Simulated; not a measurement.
# Mg6O6F: the cost of one run

Method: DFT PBEsol, scalar-relativistic, plane waves, PAW.

1 further run of the same task is left out (set aside as unsound or not needed).

**1. The structure to begin with**

The structure is cubic, space group Pm-3n (No. 223). The conventional cell has a = 5.591 Å, b = 5.591 Å, c = 5.591 Å, α = 90.00°, β = 90.00°, γ = 90.00°. Mg (site symmetry -4m2) is surrounded by 4 O at 1.98 Å. Around O (site symmetry -4m2) lie 4 Mg at 1.98 Å.

Coordinates:

```
CELL_PARAMETERS angstrom
5.59086 0.00000 0.00000
0.00000 5.59086 0.00000
0.00000 0.00000 5.59086
ATOMIC_POSITIONS crystal
Mg 0.25000 0.00000 0.50000
Mg 0.00000 0.50000 0.25000
Mg 0.50000 0.75000 0.00000
Mg 0.75000 0.00000 0.50000
Mg 0.00000 0.50000 0.75000
Mg 0.50000 0.25000 0.00000
O 0.25000 0.50000 0.00000
O 0.50000 0.00000 0.25000
O 0.00000 0.75000 0.50000
O 0.75000 0.50000 0.00000
O 0.50000 0.00000 0.75000
O 0.00000 0.25000 0.50000
```

It goes back to an entry of the Materials Project, which need not be the stable form.

It is the result of an earlier relaxation at this level (volume 14.56 Å³/atom; gap on the mesh: 2.84 eV).

**2. The scan**

Atoms count from 1 in the order of the input.

A guest moved over a lattice plane through the rigid host; the plane is (1 0 0) of the conventional cell, half-way across the widest gap between atomic layers, origin above Mg4.

- place of F13 along a1: 12 values from 0.000 to 0.917, periodic
- place of F13 along a2: 12 values from 0.000 to 0.917, periodic

Nothing else is relaxed (host rigid, guest held in the plane). Points are written as (first, second).

The two vectors of the plane (Å): (0.000, -5.591, 0.000); (0.000, 0.000, -5.591).

**3. Grid point (4/12, 0/12) of the map's two axes**

input.yaml reads:

```yaml
crystal:
  lattice:
    - [5.5908553031, 0.0, 0.0]
    - [0.0, 5.5908553031, 0.0]
    - [0.0, 0.0, 5.5908553031]
  atoms:
    - { symbol: Mg, position: [0.25, 0.0, 0.5] }
    - { symbol: Mg, position: [0.0, 0.5, 0.25] }
    - { symbol: Mg, position: [0.5, 0.75, 0.0] }
    - { symbol: Mg, position: [0.75, 0.0, 0.5] }
    - { symbol: Mg, position: [0.0, 0.5, 0.75] }
    - { symbol: Mg, position: [0.5, 0.25, 0.0] }
    - { symbol: O, position: [0.25, 0.5, 0.0] }
    - { symbol: O, position: [0.5, 0.0, 0.25] }
    - { symbol: O, position: [0.0, 0.75, 0.5] }
    - { symbol: O, position: [0.75, 0.5, 0.0] }
    - { symbol: O, position: [0.5, 0.0, 0.75] }
    - { symbol: O, position: [0.0, 0.25, 0.5] }
    - { symbol: F, position: [0.8750255931, -0.3333333333, 0.5] }
total_charge: -1
basis:
  ecutwfc: 420
kpoints:
  mp_grid: { grid: [4, 4, 4] }
hamiltonian:
  xc: pbesol
  pseudopotentials: { kind: paw, paw: { folder: soft_1 } }
scf:
  occupations: { method: gaussian, width: 0.05 }
output:
  forces: true
  stress: true
  eigenvalues: true
```

On the command line:

```bash
$ dft run input.yaml --threads 4 --pin off --max-ram 8192MiB --backend cpu --events-out ev --progress --plain --runs-dir out
```

**Question.** How long does this run take on 4 threads of Intel Xeon at 2.60GHz (Ice Lake), shared host, and how much memory does it need?

About 7.6 s, with a peak of 0.65 GiB.
